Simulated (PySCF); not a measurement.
**doublet CH2BrCl+: levels of theory compared**

We compute a comparison of 4 runs (UHF/STO-3G, UB3LYP/6-31G*, U-r2SCAN/def2-SVPD, U-wB97X/def2-SVPD) of doublet CH2BrCl+. The job is set up through a Python script.

The results are computed with PySCF 2.14.0.

1 further run of the same task is left out (set aside as unsound or not needed).

## Step 1: The molecule

CH2BrCl+: 5 atoms, total charge +1, spin state doublet. As SMILES of the parent species, `ClCBr`. The coordinates come from a PBE0-D4/def2-TZVP relaxation. That shape belongs to the parent species and isn't relaxed for this state.

Bond lengths: Cl1–C2 1.755 Å, C2–Br3 1.930 Å, C2–H4 1.085 Å, C2–H5 1.085 Å. Angles: Cl1–C2–Br3 113.3°, Cl1–C2–H4 108.8°, Cl1–C2–H5 108.8°, Br3–C2–H4 107.1°, Br3–C2–H5 107.1°, H4–C2–H5 111.8°.

## Step 2: The energy at UHF/STO-3G (run 1)

Input file input.py:

```python
from pyscf import gto

mol = gto.Mole()
mol.atom = '''
Cl  -1.615160   0.158590   0.518920
C    0.000480   0.049280  -0.158560
Br   1.312450  -0.602100   1.097990
H    0.318120   1.039590  -0.466820
H   -0.015900  -0.645360  -0.991530
'''
mol.charge = 1
mol.max_memory = 1860
mol.verbose = 3
mol.basis = 'sto-3g'
mol.spin = 1
mol.build()

hf = mol.UHF()
hf.conv_tol = 1e-10
hf.kernel()
if not hf.converged:
    hf = hf.newton().run(hf.mo_coeff, hf.mo_occ)

etot = hf.e_tot
print('Final energy', etot)
```

Started as:

```bash
$ OMP_NUM_THREADS=1 python input.py
```

The log of the run:

```text
converged SCF energy = -3037.49858403308  <S^2> = 0.75440546  2S+1 = 2.0044006
Final energy -3037.4985840330787
```

Wall time 0.89 s (1 thread of Arm Neoverse V1, shared host); peak memory 0.12 GiB.

## Step 3: The energy at UB3LYP/6-31G(d) (spherical functions) (run 2)

Input file input.py:

```python
from pyscf import gto, dft

mol = gto.Mole()
mol.atom = '''
Cl    -3.052210     0.299692     0.980617
C      0.000907     0.093126    -0.299635
Br     2.480171    -1.137804     2.074900
H      0.601160     1.964540    -0.882162
H     -0.030047    -1.219554    -1.873720
'''
mol.charge = 1
mol.basis = '6-31g*'
mol.verbose = 3
mol.spin = 1
mol.max_memory = 1860
mol.unit = 'bohr'
mol.build()

myscf = dft.UKS(mol)
myscf.xc = 'b3lyp'
myscf.grids.level = 5
myscf.conv_tol = 1e-10
myscf.kernel()
if not myscf.converged:
    myscf = myscf.newton().run(myscf.mo_coeff, myscf.mo_occ)

e_tot = myscf.e_tot
print('E = %.10f Eh' % e_tot)
```

Started as:

```bash
$ OMP_NUM_THREADS=1 python input.py
```

The log of the run:

```text
WARN: HOMO -0.313006888870256 >= LUMO -0.31300688887026

converged SCF energy = -3072.97793581109  <S^2> = 0.75167417  2S+1 = 2.0016735
E = -3072.9779358111 Eh
```

Wall time 21 s (1 thread of Arm Neoverse V1, shared host); peak memory 0.37 GiB.

Run 3 isn't shown in full; the table further down has it.

## Step 4: The energy at U-wB97X/def2-SVPD (run 4)

Input file mol.xyz:

```xyz
5

Cl    -1.615160     0.158590     0.518920
C      0.000480     0.049280    -0.158560
Br     1.312450    -0.602100     1.097990
H      0.318120     1.039590    -0.466820
H     -0.015900    -0.645360    -0.991530
```

Input file input.py:

```python
from pyscf import gto, dft

mol = gto.Mole()
mol.atom = 'mol.xyz'
mol.basis = 'def2-svpd'
mol.charge = 1
mol.verbose = 3
mol.spin = 1
mol.max_memory = 1860
mol.build()

myscf = dft.UKS(mol, xc='wb97x')
myscf.grids.level = 5
myscf.conv_tol = 1e-10
myscf.kernel()
if not myscf.converged:
    myscf = myscf.newton().run(myscf.mo_coeff, myscf.mo_occ)

energy = myscf.e_tot
print(f'total energy: {energy:.8f} hartree')
```

Started as:

```bash
$ OMP_NUM_THREADS=1 python input.py
```

The log of the run:

```text
converged SCF energy = -3072.79735879912  <S^2> = 0.75344463  2S+1 = 2.0034417
total energy: -3072.79735880 hartree
```

It took 60 s on 1 thread of Arm Neoverse V1, shared host; peak memory 0.55 GiB.

## Step 5: The series

| run | level | integration grid | energy (Eh) | HOMO energy (eV) | LUMO energy (eV) | ⟨S²⟩ | wall time |
| --- | --- | --- | --- | --- | --- | --- | --- |
| 1 | UHF/STO-3G | – | -3037.498584 | -16.79 | -7.53 | 0.754 | 0.89 s |
| 2 | UB3LYP/6-31G* (spherical functions) | 5 | -3072.977936 | -14.68 | -13.22 | 0.752 | 21 s |
| 3 | U-r2SCAN/def2-SVPD | 5 | -3072.730804 | -14.09 | -13.74 | 0.752 | 84 s |
| 4 | U-wB97X/def2-SVPD | 5 | -3072.797359 | -16.90 | -11.23 | 0.753 | 60 s |

## Step 6: Outcome

| quantity | value |
| --- | --- |
| run 4: total energy | -3072.79736 Eh |
| run 4: HOMO energy (highest over α and β) | -16.90 eV |
| run 4: LUMO energy (lowest over α and β) | -11.23 eV |
| run 4: ⟨S²⟩ | 0.753 |

In words: Totals of different functionals can't be ranked against each other. In run 1 the basis is minimal, so the values are rough. All runs together took 2.8 min, the longest 84 s.
